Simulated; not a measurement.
# Al3B2N: one candidate of a structure search, part 2 of 2

Where does this trial cell of Al3B2N go when cell and atoms are let free?

DFT PBE, scalar-relativistic, plane waves, PAW. Earlier steps stand in the parts before.

## (5) Full relaxation

The end of the coarse run is made exact in the group found at a tolerance of 0.06 Å and reduced to its primitive cell.

Input file input.yaml:

```yaml
crystal:
  lattice:
    - [5.6627117533, 0.0, 0.0]
    - [-2.8313558767, 4.9040522327, 0.0]
    - [0.0, 0.0, 2.9348236271]
  atoms:
    - { symbol: Al, position: [0.0, 0.5, 0.0] }
    - { symbol: Al, position: [0.5, 0.0, 0.0] }
    - { symbol: Al, position: [0.5, 0.5, 0.0] }
    - { symbol: B, position: [0.3333333333, 0.6666666667, 0.5] }
    - { symbol: B, position: [0.6666666667, 0.3333333333, 0.5] }
    - { symbol: "N", position: [0.0, 0.0, 0.5], spin: 2.05 }
basis:
  ecutwfc: 420
kpoints:
  mp_grid: { grid: [12, 12, 12] }
hamiltonian:
  xc: pbe
scf:
  occupations: { method: gaussian, width: 0.1 }
output:
  forces: true
  stress: true
  eigenvalues: true
  populations: true
magnetization:
  spin_polarized: true
relax:
  adjacent_minimum: "off"
  f_tol: 0.01
  max_steps: 80
  cell: { stress_tol: 0.05 }
```

Run with:

```
$ dft run input.yaml --threads 1 --pin off --max-ram 2560MiB --backend cpu --events-out ev --progress --plain --runs-dir out
```

The program printed:

```text
Warning: RAYON_NUM_THREADS=1 ignored (pool sized by the plan → 1); use --threads N
Engine: dft, aarch64-unknown-linux-gnu
Pseudopotentials: kind: paw
Pseudopotential: Al, paw, valence charge 3, recommended cutoff 420 eV (normal), Al.paw
Pseudopotential: B, paw, valence charge 3, recommended cutoff 420 eV (normal), B.paw
Pseudopotential: N, paw, valence charge 5, recommended cutoff 420 eV (normal), N.paw
Functional definition: PBE
  parameter kappa = 0.804
  parameter beta = 0.06672455060314922
  exchange = pbe_x(kappa = kappa, mu = beta*pi^2/3)
  correlation = pbe_c(beta = beta)
Crystal: 6 atoms, lattice volume = 81.501 Å³
Basis set: ecut = 420 eV, 1605 PW (Γ), exchange–correlation on 80×80×40 points (8 copies of the dense FFT grid, shifted against one another)
Bands: 18, of which v1, the nominal top of the filled ones, is band 10 counted from 1 (9 counted from 0)
Symmetry: 24 space group operations
Space group: P6/mmm (ITA 191), of the structure as read, at distance tolerance 4.3e-5 Å
Magnetic group: BNS 191.233 (UNI 1463), of the structure as read, at distance tolerance 4.3e-5 Å
k-points: 133 of 1728
Non-local potential: Al, projectors of the file, l = 0: 2, l = 1: 2, l = 2: 1
Non-local potential: B, projectors of the file, l = 0: 2, l = 1: 2, l = 2: 1
Non-local potential: N, projectors of the file, l = 0: 2, l = 1: 2, l = 2: 1
PAW form: soft (Blöchl's): semilocal exchange-correlation on the pseudo side does not see the compensation charge
PAW one-centre angular grid: Al, 110 points (default); XC on 64 Gauss nodes
PAW one-centre angular grid: B, 110 points (default); XC on 64 Gauss nodes
PAW one-centre angular grid: N, 110 points (default); XC on 64 Gauss nodes
Starting moments: Σ|m| = 2.05 μB on 1 of 6 sites
Initial wavefunctions: pseudopotential atomic-orbital guess
Functional: x = pbe(κ = 0.804, μ = 0.2195149727645171), c = pbe(β = 0.06672455060314922)
SCF iter   1: F=—  HF=-2312.582163 eV  |F-HF|=—  |Δ(HF+E_count)|=         —  Δρ=1.32e-1 (↑1.32e-1 ↓6.98e-2)  dr2=8.41e1  dr2_m=1.21e0  M=0.869 μB ∫|m|=0.880 μB  β_m=0.30  ethr=3.10e-3  ⟨swp⟩=7.0  Hψ=30044  notcnv=0
preconditioner: auto → none  [metal: Δε(μ)=0.012 eV  Ē_g=9.524 eV  σ=0.100 eV  W_gap=0.07  n_scr=8 (ndim 8)  ℏωp=18.4 eV  f_vac=0.000  D(μ)=2.19/eV (n_scr^D=8)  sad-step TF]
SCF iter   2: F=—  HF=-2302.800254 eV  |F-HF|=—  |Δ(HF+E_count)|=    9.78e0  Δρ=3.99e-2 (↑3.99e-2 ↓2.47e-2)  dr2=5.01e0  dr2_m=2.30e-1  M=2.121 μB ∫|m|=2.182 μB  β_m=1.00  ethr=3.10e-3  ⟨swp⟩=3.8  Hψ=13441  notcnv=0  defer=662
SCF iter   3: F=—  HF=-2301.521809 eV  |F-HF|=—  |Δ(HF+E_count)|=    1.28e0  Δρ=1.32e-2 (↑1.32e-2 ↓1.03e-2)  dr2=8.93e-1  dr2_m=1.25e-2  M=2.170 μB ∫|m|=2.284 μB  β_m=1.00  ethr=3.10e-3  ⟨swp⟩=2.9  Hψ=11246  notcnv=0  defer=649
SCF iter   4: F=—  HF=-2301.323819 eV  |F-HF|=—  |Δ(HF+E_count)|=   1.98e-1  Δρ=7.27e-3 (↑5.43e-3 ↓7.27e-3)  dr2=9.51e-2  dr2_m=4.96e-3  M=2.080 μB ∫|m|=2.242 μB  β_m=0.30  ethr=3.10e-3  ⟨swp⟩=2.8  Hψ=9211  notcnv=0  defer=657
Mixer restart at iter 4: flushing history
spin-set hold released at iteration 4 (site moments contracting): the magnetisation degrees of freedom join the quasi-Newton model from the next iteration; the mixer history was flushed
SCF iter   5: F=—  HF=-2301.326834 eV  |F-HF|=—  |Δ(HF+E_count)|=   3.01e-3  Δρ=4.06e-3 (↑4.06e-3 ↓3.14e-3)  dr2=6.14e-2  dr2_m=1.49e-3  M=2.130 μB ∫|m|=2.287 μB  β_m=0.38  ethr=4.76e-4  ⟨swp⟩=2.1  Hψ=6920  notcnv=0  defer=633
SCF iter   6: F=—  HF=-2301.338826 eV  |F-HF|=—  |Δ(HF+E_count)|=   1.20e-2  Δρ=7.08e-3 (↑2.79e-3 ↓7.08e-3)  dr2=1.21e-1  dr2_m=5.71e-3  M=2.024 μB ∫|m|=2.207 μB  β_m=0.34  ethr=3.07e-4  ⟨swp⟩=2.4  Hψ=6258  notcnv=0  defer=635
SCF iter   7: F=—  HF=-2301.332853 eV  |F-HF|=—  |Δ(HF+E_count)|=   5.97e-3  Δρ=1.41e-3 (↑1.41e-3 ↓7.63e-4)  dr2=9.40e-4  dr2_m=7.23e-4  M=2.087 μB ∫|m|=2.265 μB  β_m=0.45  ethr=3.07e-4  ⟨swp⟩=2.2  Hψ=8079  notcnv=0  defer=639
SCF iter   8: F=—  HF=-2301.333642 eV  |F-HF|=—  |Δ(HF+E_count)|=   7.90e-4  Δρ=7.45e-4 (↑4.31e-4 ↓7.45e-4)  dr2=4.77e-4  dr2_m=2.42e-4  M=2.078 μB ∫|m|=2.265 μB  β_m=0.57  ethr=4.70e-6  ⟨swp⟩=2.1  Hψ=6936  notcnv=0  defer=641
SCF iter   9: F=—  HF=-2301.333808 eV  |F-HF|=—  |Δ(HF+E_count)|=   1.66e-4  Δρ=2.48e-4 (↑1.56e-4 ↓2.48e-4)  dr2=2.22e-5  dr2_m=2.98e-5  M=2.080 μB ∫|m|=2.271 μB  β_m=0.79  ethr=2.38e-6  ⟨swp⟩=2.6  Hψ=6820  notcnv=0  defer=641
SCF iter  10: F=—  HF=-2301.333842 eV  |F-HF|=—  |Δ(HF+E_count)|=   3.44e-5  Δρ=2.82e-5 (↑2.24e-5 ↓2.82e-5)  dr2=3.89e-7  dr2_m=4.24e-7  M=2.079 μB ∫|m|=2.274 μB  β_m=0.83  ethr=1.11e-7  ⟨swp⟩=2.0  Hψ=6949  notcnv=0  defer=641
SCF iter  11: F=—  HF=-2301.333844 eV  |F-HF|=—  |Δ(HF+E_count)|=   1.09e-6  Δρ=8.10e-6 (↑6.07e-6 ↓8.10e-6)  dr2=1.63e-8  dr2_m=3.61e-8  M=2.080 μB ∫|m|=2.274 μB  β_m=0.92  ethr=5.00e-10  ⟨swp⟩=11.1  Hψ=28952  notcnv=0
iter 12 did not close the SCF: its close was put off until two iterations running show no level that it waits for move by more than its bar (scf_convergence_deferred on its scf_iter line)
SCF iter  12: F=-2301.333844 eV  HF=-2301.333844 eV  |F-HF|=4.27e-9  |Δ(HF+E_count)|=   8.11e-8  Δρ=3.26e-6 (↑1.65e-6 ↓3.26e-6)  dr2=1.03e-8  dr2_m=3.76e-9  M=2.080 μB ∫|m|=2.274 μB  β_m=0.96  ethr=8.16e-11  ⟨swp⟩=4.0  Hψ=12972  notcnv=0
SCF iter  13: F=-2301.333844 eV  HF=-2301.333844 eV  |F-HF|=1.95e-10  |Δ(HF+E_count)|=   6.65e-9  Δρ=6.21e-7 (↑4.03e-7 ↓6.21e-7)  dr2=4.08e-10  dr2_m=1.71e-10  M=2.080 μB ∫|m|=2.275 μB  ethr=5.14e-11  ⟨swp⟩=1.0  Hψ=12712  notcnv=0
SCF 1 converged in 13 iterations: F = -2301.333844 eV  dr2 = 4.08e-10
relax step   1: F+E_penalty+E_count = -2301.33384367 eV  Δ(F+E_penalty+E_count) = +0.000e0 eV  max|allowed force component| = 5.551e-17 eV/Å  Δτ_max = 0.0000 Å  P = -0.587 GPa  Ω = 81.501 Å³  (13 SCF iters, dr2 threshold 1.00e-7 eV, accepted)
[... from here on, the SCF cycles and remarks between the steps are left out ...]
relax step   2: F+E_penalty+E_count = -2301.51705517 eV  Δ(F+E_penalty+E_count) = -1.832e-1 eV  max|allowed force component| = 1.557e-16 eV/Å  Δτ_max = 0.0000 Å  P = -1.217 GPa  Ω = 82.400 Å³  energy of the carried Pulay correction = -1.248e-3 eV  (10 SCF iters, dr2 threshold 6.00e-7 eV, accepted)
relax step   3: F+E_penalty+E_count = -2301.66629469 eV  Δ(F+E_penalty+E_count) = -1.492e-1 eV  max|allowed force component| = 6.476e-17 eV/Å  Δτ_max = 0.0000 Å  P = -1.790 GPa  Ω = 81.229 Å³  energy of the carried Pulay correction = +1.406e-4 eV  (15 SCF iters, dr2 threshold 6.00e-7 eV, accepted)
relax step   4: F+E_penalty+E_count = -2301.69826240 eV  Δ(F+E_penalty+E_count) = -3.197e-2 eV  max|allowed force component| = 1.079e-16 eV/Å  Δτ_max = 0.0000 Å  P = +1.921 GPa  Ω = 78.650 Å³  energy of the carried Pulay correction = +3.358e-3 eV  (36 SCF iters, dr2 threshold 6.00e-7 eV, accepted)
relax step   5: F+E_penalty+E_count = -2301.72747664 eV  Δ(F+E_penalty+E_count) = -2.921e-2 eV  max|allowed force component| = 1.141e-16 eV/Å  Δτ_max = 0.0000 Å  P = +0.122 GPa  Ω = 80.164 Å³  energy of the carried Pulay correction = +1.430e-3 eV  (36 SCF iters, dr2 threshold 6.00e-7 eV, accepted)
relax step   6: F+E_penalty+E_count = -2301.72768033 eV  Δ(F+E_penalty+E_count) = -2.037e-4 eV  max|allowed force component| = 6.322e-17 eV/Å  Δτ_max = 0.0000 Å  P = -0.171 GPa  Ω = 80.247 Å³  energy of the carried Pulay correction = +1.340e-3 eV  (6 SCF iters, dr2 threshold 6.00e-7 eV, accepted)
relax step   7: F+E_penalty+E_count = -2301.72871027 eV  Δ(F+E_penalty+E_count) = -1.030e-3 eV  max|allowed force component| = 1.249e-16 eV/Å  Δτ_max = 0.0000 Å  P = -0.017 GPa  Ω = 80.196 Å³  energy of the carried Pulay correction = +1.399e-3 eV  (5 SCF iters, dr2 threshold 6.00e-7 eV, accepted)
relax step   8: F+E_penalty+E_count = -2301.73810295 eV  Δ(F+E_penalty+E_count) = -9.393e-3 eV  max|allowed force component| = 1.619e-16 eV/Å  Δτ_max = 0.0000 Å  P = +0.103 GPa  Ω = 80.196 Å³  stress off target by 2.22e-1 GPa  SCF on the basis re-selected at this cell (its energy is not comparable with the rows above)  (6 SCF iters)
relax step   9: F+E_penalty+E_count = -2301.73809198 eV  Δ(F+E_penalty+E_count) = +1.097e-5 eV  max|allowed force component| = 5.551e-17 eV/Å  Δτ_max = 0.0000 Å  P = -0.012 GPa  Ω = 80.313 Å³  energy of the carried Pulay correction = -1.514e-4 eV  (6 SCF iters, dr2 threshold 1.24e-7 eV, accepted)
iter 1 solved again at ethr=8.38e-7 eV; its pass at ethr=3.10e-3 eV (dr2=1.68e-4 eV) is discarded
SCF iter   1: F=—  HF=-2301.738257 eV  |F-HF|=—  |Δ(HF+E_count)|=         —  Δρ=5.85e-6 (↑5.85e-6 ↓2.44e-6)  dr2=1.22e-8  dr2_m=4.92e-9  M=1.245 μB ∫|m|=1.467 μB  β_m=0.30  ethr=8.38e-7  ⟨swp⟩=2.5  Hψ=39693  notcnv=0
eigensolver tolerance schedule: the retry pair's looser diagonalisation over-reported the residual by 13705.52 of it (diagonalisation noise at an unbounded share of the residual, at the tolerance the schedule requests for it); recorded, not acted on — ethr = c·dr2/N_el stays at c = 1.0e-1
preconditioner: auto → Kerker (q_TF=auto, 2.164 Å⁻¹)  [metal: Δε(μ)=0.013 eV  Ē_g=8.795 eV  σ=0.100 eV  W_gap=0.07  n_scr=12 (ndim 8)  ℏωp=18.5 eV  f_vac=0.000  D(μ)=1.07/eV (n_scr^D=6)]
spin=Collinear: Kerker preconditioning applied to the charge; magnetization (m = ρ↑ − ρ↓) channel mixes plain (no charge-response kernel on spin).
SCF iter   2: F=—  HF=-2301.738257 eV  |F-HF|=—  |Δ(HF+E_count)|=   1.12e-7  Δρ=3.70e-6 (↑3.70e-6 ↓2.34e-6)  dr2=8.22e-9  dr2_m=3.08e-9  M=1.245 μB ∫|m|=1.467 μB  β_m=0.48  ethr=6.11e-11  ⟨swp⟩=3.0  Hψ=9442  notcnv=0
SCF iter   3: F=—  HF=-2301.738257 eV  |F-HF|=—  |Δ(HF+E_count)|=   1.02e-8  Δρ=2.18e-6 (↑2.18e-6 ↓1.56e-6)  dr2=3.42e-9  dr2_m=1.39e-9  M=1.245 μB ∫|m|=1.467 μB  β_m=0.74  ethr=4.11e-11  ⟨swp⟩=1.7  Hψ=5680  notcnv=0
SCF iter   4: F=—  HF=-2301.738257 eV  |F-HF|=—  |Δ(HF+E_count)|=   5.37e-9  Δρ=4.91e-7 (↑4.91e-7 ↓1.89e-7)  dr2=1.64e-10  dr2_m=5.32e-11  M=1.245 μB ∫|m|=1.468 μB  β_m=0.83  ethr=1.71e-11  ⟨swp⟩=2.0  Hψ=7383  notcnv=0
SCF iter   5: F=—  HF=-2301.738257 eV  |F-HF|=—  |Δ(HF+E_count)|=  7.46e-11  Δρ=1.85e-7 (↑1.06e-7 ↓1.85e-7)  dr2=8.02e-11  dr2_m=6.00e-12  M=1.245 μB ∫|m|=1.468 μB  β_m=0.86  ethr=1.00e-12  ⟨swp⟩=4.6  Hψ=14763  notcnv=0
Step cancelled. What follows is not a result of the run: it is the report of the last solve that finished, which converged after 6 SCF iterations.
Magnetization: 1.2454 μB (10.6227 up, 9.3773 down)
Absolute magnetization: 1.4689 μB (∫|ρ↑−ρ↓|, with the PAW one-centre terms)
Spin contamination: 0.0976 ħ² per cell (⟨S²⟩ above its minimum at these occupations)
Per-site moments (μB) at R_I (Å): [(-0.0038834666713783656, 0.890834224493061), (-0.0038834666713784527, 0.8908342244930612), (-0.003883466671378347, 0.8908342244930614), (0.030410893755168835, 0.8908342244930612), (0.030410893755168804, 0.890834224493061), (1.1668919003442093, 1.0763027098310876)]
Free energy (F): -2301.738092 eV
Harris-Foulkes:  -2301.738092 eV  (|F-HF|=1.95e-10)
Internal energy: -2301.732764 eV  (E = F + TS)
E sigma→0 (E₀):  -2301.735428 eV
Entropy (-TS):   -0.005328 eV (-0.888 meV/atom)
Fermi energy:    6.462740 eV
--- Per-component energies (eV) ---
  E_band       = 25.358700
  E_kinetic    = 286.095180
  E_local      = -281.783435  (includes V_loc(G=0)·N_el)
  E_nonlocal   = 102.417149
  E_hartree    = 93.778829
  E_xc         = -240.319312
  E_vxc        = -235.072557  (∫ρ·V_xc dr)
  E_paw        = -1685.146524  (= ΣΔE_a)
  E_vpaw       = -33.854821  (= ΣTr[D̂ρ^β])
  E_aug_tail   = 0.000068  (compensation charges beyond the density's cutoff)
  E_ewald      = -576.774718
  E_smearing   = -0.005328  (= −TS)
  E_closure    = -0.000000  (closes the sum)
  Σ components = -2301.738092   (vs F -2301.738092, Δ=0.00e0)
--- Forces (eV/Å), atoms counted from 1 ---
  atom   1  Al     0.00000000     0.00000000     0.00000000
  atom   2  Al    -0.00000000     0.00000000     0.00000000
  atom   3  Al     0.00000000     0.00000000     0.00000000
  atom   4  B      0.00000000     0.00000000     0.00000000
  atom   5  B      0.00000000    -0.00000000    -0.00000000
  atom   6  N      0.00000000    -0.00000000     0.00000000
  max |Σ_I F_I| component: 9.25e-18 eV/Å
--- Stress (GPa, compression-positive) ---
       -0.203480       0.000000      -0.000000
        0.000000      -0.203480      -0.000000
       -0.000000      -0.000000      -0.192270
  P = ⅓ Tr σ = -0.1997 GPa (-1.997 kbar)
--- Band table (eV; the first three rows and the last of 266) ---
  k-point 0 ↑: bands = ["-7.2176", "-5.2720", "-2.9187", "-0.4334", "-0.4334", "1.8084", "1.8084", "5.3865", "5.3865", "7.5288", "8.7821", "10.2511", "10.7195", "10.7195", "10.7394", "12.5868", "12.5868", "12.7980"]
  k-point 1 ↑: bands = ["-7.1338", "-5.1522", "-2.8009", "-0.2946", "-0.2946", "1.9331", "1.9331", "5.4576", "5.4576", "7.1499", "8.5824", "9.4997", "10.0009", "10.7675", "10.7675", "12.7030", "12.7030", "12.9262"]
  k-point 2 ↑: bands = ["-6.8956", "-4.7914", "-2.4479", "0.1164", "0.1164", "2.3017", "2.3017", "5.6615", "5.6615", "6.1942", "6.9147", "8.3431", "9.6282", "10.8746", "10.8746", "12.8663", "12.8663", "13.3111"]
  k-point 132 ↓: bands = ["-3.7749", "-0.1315", "-0.1315", "-0.0092", "-0.0092", "2.8889", "3.9076", "5.2101", "5.2101", "7.2269", "7.3835", "7.5908", "7.5908", "8.0323", "8.0323", "11.8466", "11.9201", "12.7832"]
End of that report.
Error: SIGTERM received: cancelled by the caller after 5 completed SCF iterations
```

It took 6.9 min on 1 thread of Arm Neoverse V2, shared host.

It was stopped at the time limit.

## (6) Summary of results

This closing draws on all 2 parts.

```
  quantity      value
     probe  converged
probe-spin  converged
    rough0  converged
     relax    timeout
```

No relaxed cell came out of this guess. The shortest distance in the guess is 2.12 Å.
